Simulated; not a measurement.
# LaGe2: the cost of one run

Computed with an electronic-structure code (DFT PBE+D3(BJ), scalar-relativistic, plane waves, PAW, unless a step's input says otherwise).

## Step 1: The structure to begin with

The structure is trigonal, space group P3m1 (No. 156). The conventional cell has a = 4.000 Å, b = 4.000 Å, c = 30.000 Å, α = 90.00°, β = 90.00°, γ = 120.00°. La (site symmetry 3m) is surrounded by 6 Ge at 2.87 to 3.26 Å. Around Ge (site symmetry 3m) lie 3 Ge at 2.39 Å.

Structure file:

```cif
data_structure
_symmetry_space_group_name_H-M 'P 1'
_symmetry_Int_Tables_number 1
_cell_length_a 4.0000
_cell_length_b 4.0000
_cell_length_c 30.0000
_cell_angle_alpha 90.000
_cell_angle_beta 90.000
_cell_angle_gamma 120.000
_cell_volume 415.69
loop_
_atom_site_label
_atom_site_type_symbol
_atom_site_fract_x
_atom_site_fract_y
_atom_site_fract_z
_atom_site_occupancy
La1 La 0.00000 0.00000 0.56667 1
Ge1 Ge 0.33333 0.66667 0.51000 1
Ge2 Ge 0.66667 0.33333 0.49000 1
```

## Step 2: Probe: one point at the start

The sheet is isolated along c: the input cuts the Coulomb interaction between periodic copies.

Input file input.yaml:

```yaml
crystal:
  lattice:
    - [4.0, 0.0, 0.0]
    - [-2.0, 3.4641016151, 0.0]
    - [0.0, 0.0, 30.0]
  atoms:
    - { symbol: La, position: [0.0, 0.0, 0.5666666667] }
    - { symbol: Ge, position: [0.3333333333, 0.6666666667, 0.51] }
    - { symbol: Ge, position: [0.6666666667, 0.3333333333, 0.49] }
  periodic: [true, true, false]
basis:
  ecutwfc: 420
kpoints:
  mp_grid: { grid: [6, 6, 1] }
hamiltonian:
  xc: pbe
  dispersion: d3bj
scf:
  occupations: { method: gaussian, width: 0.1 }
output:
  forces: true
  stress: true
  eigenvalues: true
```

Run with:

```
> dft run input.yaml --threads 2 --pin off --max-ram 5632MiB --backend cpu --events-out ev --progress --plain --runs-dir out
```

What time and memory should one allow on 2 threads of Arm Neoverse V1, shared host?

About 4.1 s, with a peak of 0.54 GiB.
